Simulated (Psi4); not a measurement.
# SnGeH6 (SMILES [GeH3][SnH3]) at HF/def2-SVP (core potential)

What is the vertical singlet–triplet gap of SnGeH6 at HF/def2-SVP (core potential)? 

Program for the calculation: Psi4 1.11.

3 further runs of the same task are left out: 3 set aside as unsound or not needed. Runs told in other sessions of the task aren't counted.

## 1. The system as given

SnGeH6: 8 atoms, total charge 0, spin state singlet. SMILES: `[GeH3][SnH3]`. The shape is that of a PBE0-D4/def2-TZVP optimisation.

Bond lengths: Ge1–Sn2 2.595 Å, Ge1–H3 1.538 Å, Ge1–H4 1.538 Å, Ge1–H5 1.538 Å, Sn2–H6 1.707 Å, Sn2–H7 1.707 Å, Sn2–H8 1.707 Å. Some angles: Ge1–Sn2–H6 110.4°, Ge1–Sn2–H7 110.5°, Ge1–Sn2–H8 110.4°, Sn2–Ge1–H3 110.4°, Sn2–Ge1–H4 110.4°, Sn2–Ge1–H5 110.4°, H6–Sn2–H7 108.5°, H6–Sn2–H8 108.5°, H7–Sn2–H8 108.5°, H3–Ge1–H4 108.5°.

## 2. The energy at HF/def2-SVP (core potential)

File input.dat:

```
memory 2200 mb

molecule molecule1 {
  Ge    -1.42504247     0.54008373    -1.96777181
  Sn     1.42012918    -0.54858749     1.87517523
  H     -3.45971059     2.47043896    -1.20847986
  H     -2.74652795    -1.84928599    -2.96120084
  H      0.16535104     1.67524221    -4.11828014
  H     -0.35451262    -1.76273653     4.28060762
  H      3.64906115    -2.72914247     1.04653033
  H      2.92510707     2.09589524     2.94816173
  units au
  symmetry c1
}

set {
  puream true
  e_convergence 1e-09
  d_convergence 1e-08
  scf_type pk
}

result, w = energy('hf/def2-SVP', return_wfn=True)
print_variables()
```

Command:

```bash
$ psi4 -n 1 input.dat output.dat
```

output.dat:

```text
[...]
    !!!  WARNING: ECP capability is in beta. Please check occupations closely.  !!!
[...]
  Running in c1 symmetry.
[...]
  Nuclear repulsion =  223.743527044746543
[...]
  Multiplicity = 1
[...]
  Nalpha       = 30
  Nbeta        = 30
[...]
    Number of basis functions: 88
[...]
   @RHF iter   1: -2290.67585326753897   -4.34580e+00   2.43064e-02 DIIS/ADIIS
[...]
   @RHF iter  11: -2291.91582458531457   -3.18323e-12   2.34716e-09 DIIS
[...]
    Orbital Energies [Eh]
    ---------------------
    Doubly Occupied:
       1A   -405.199516     2A    -52.127699     3A    -46.229022
       4A    -46.228533     5A    -46.228533     6A     -7.183423
       7A     -5.863149     8A     -5.161538     9A     -5.161001
      10A     -5.161001    11A     -4.052122    12A     -4.051689
      13A     -4.051688    14A     -1.634729    15A     -1.634728
      16A     -1.633715    17A     -1.631213    18A     -1.631213
      19A     -1.320500    20A     -1.320499    21A     -1.318478
      22A     -1.314293    23A     -1.314292    24A     -0.741439
      25A     -0.650858    26A     -0.479151    27A     -0.479143
      28A     -0.441491    29A     -0.441478    30A     -0.377909
[...]
  @RHF Final Energy: -2291.91582458531457
   => Energetics <=
    Nuclear Repulsion Energy =            223.7435270447465427
    One-Electron Energy =               -3721.1906162047266662
    Two-Electron Energy =                1205.5312645746657836
    Total Energy =                      -2291.9158245853145672
[...]
 Multipole Moments:
 ------------------------------------------------------------------------------------
     Multipole            Electronic (a.u.)      Nuclear  (a.u.)        Total (a.u.)
 ------------------------------------------------------------------------------------
 L = 1.  Multiply by 2.5417464519 to convert [e a0] to [Debye]
 Dipole X            :         33.7051851          -33.7272120           -0.0220269
 Dipole Y            :        -12.8968428           12.9052945            0.0084517
 Dipole Z            :         45.5220035          -45.5524115           -0.0304080
 Magnitude           :                                                    0.0384872
[...]
```

It took 3.6 s on 1 thread of Intel Xeon Platinum 8488C (Sapphire Rapids), shared host; peak memory 0.31 GiB.

## 3. The triplet, same level

File geh6sn.dat:

```
memory 2200 mb

molecule m {
  0 3
  Ge    -1.42504247     0.54008373    -1.96777181
  Sn     1.42012918    -0.54858749     1.87517523
  H     -3.45971059     2.47043896    -1.20847986
  H     -2.74652795    -1.84928599    -2.96120084
  H      0.16535104     1.67524221    -4.11828014
  H     -0.35451262    -1.76273653     4.28060762
  H      3.64906115    -2.72914247     1.04653033
  H      2.92510707     2.09589524     2.94816173
  units bohr
  symmetry c1
  no_reorient
  no_com
}

set basis def2-SVP
set reference uhf
set puream true
set e_convergence 1e-09
set d_convergence 1e-08
set scf_type pk
set maxiter 100

result, w = energy('scf', return_wfn=True)
```

Command:

```bash
$ psi4 geh6sn.dat geh6sn.out -n 1
```

geh6sn.out:

```text
[...]
    !!!  WARNING: ECP capability is in beta. Please check occupations closely.  !!!
[...]
  Running in c1 symmetry.
[...]
  Nuclear repulsion =  223.743527044746543
[...]
  Multiplicity = 3
[...]
  Nalpha       = 31
  Nbeta        = 29
[...]
    Number of basis functions: 88
[...]
   @UHF iter   1: -2290.26043982814144   -3.95359e+00   2.46579e-02 ADIIS/DIIS
[...]
   @UHF iter  40: -2291.68041017926089   -1.02318e-10   5.27385e-09 DIIS
[...]
   @S^2 Observed:                2.008625488E+00
[...]
    Orbital Energies [Eh]
    ---------------------
    Alpha Occupied:
       1A   -405.215140     2A    -52.145682     3A    -46.248163
       4A    -46.244197     5A    -46.244102     6A     -7.205955
       7A     -5.876349     8A     -5.188343     9A     -5.177327
      10A     -5.177281    11A     -4.071301    12A     -4.059105
      13A     -4.059013    14A     -1.657410    15A     -1.653405
      16A     -1.653058    17A     -1.647394    18A     -1.647133
      19A     -1.339339    20A     -1.332857    21A     -1.332356
      22A     -1.323330    23A     -1.322915    24A     -0.803288
      25A     -0.686378    26A     -0.504233    27A     -0.503277
      28A     -0.462204    29A     -0.455745    30A     -0.454734
      31A     -0.130489
[...]
  @UHF Final Energy: -2291.68041017926089
   => Energetics <=
    Nuclear Repulsion Energy =            223.7435270447465427
    One-Electron Energy =               -3720.1309478241246325
    Two-Electron Energy =                1204.7070106001172007
    Total Energy =                      -2291.6804101792604342
  UHF NO Occupations:
  HONO-2 :   29  A 1.9977902
  HONO-1 :   30  A 1.0000000
  HONO-0 :   31  A 1.0000000
  LUNO+0 :   32  A 0.0022098
  LUNO+1 :   33  A 0.0011663
[...]
 Multipole Moments:
 ------------------------------------------------------------------------------------
     Multipole            Electronic (a.u.)      Nuclear  (a.u.)        Total (a.u.)
 ------------------------------------------------------------------------------------
 L = 1.  Multiply by 2.5417464519 to convert [e a0] to [Debye]
 Dipole X            :         13.8359304          -14.1797490           -0.3438186
 Dipole Y            :         -4.9934769            5.1141660            0.1206891
 Dipole Z            :         21.3225645          -21.7275040           -0.4049396
 Magnitude           :                                                    0.5447505
[...]
```

Run time: 4.8 s. Hardware: 1 thread of Intel Xeon Platinum 8488C (Sapphire Rapids), shared host; peak memory 0.31 GiB.

## 4. What came out

At HF/def2-SVP (core potential):

```
                                        quantity           value
                           singlet: total energy  -2291.91582 Eh
                          singlet: dipole moment          0.10 D
                            singlet: HOMO energy       -10.28 eV
                            singlet: LUMO energy         3.28 eV
                          singlet: HOMO–LUMO gap        13.56 eV
                           triplet: total energy  -2291.68041 Eh
                          triplet: dipole moment          1.38 D
     triplet: HOMO energy (highest over α and β)        -3.55 eV
      triplet: LUMO energy (lowest over α and β)        -2.37 eV
                                   triplet: ⟨S²⟩           2.009
vertical energy of the triplet above the singlet        6.406 eV
```

What this shows: At this shape the triplet lies 6.41 eV (148 kcal/mol) above the singlet.
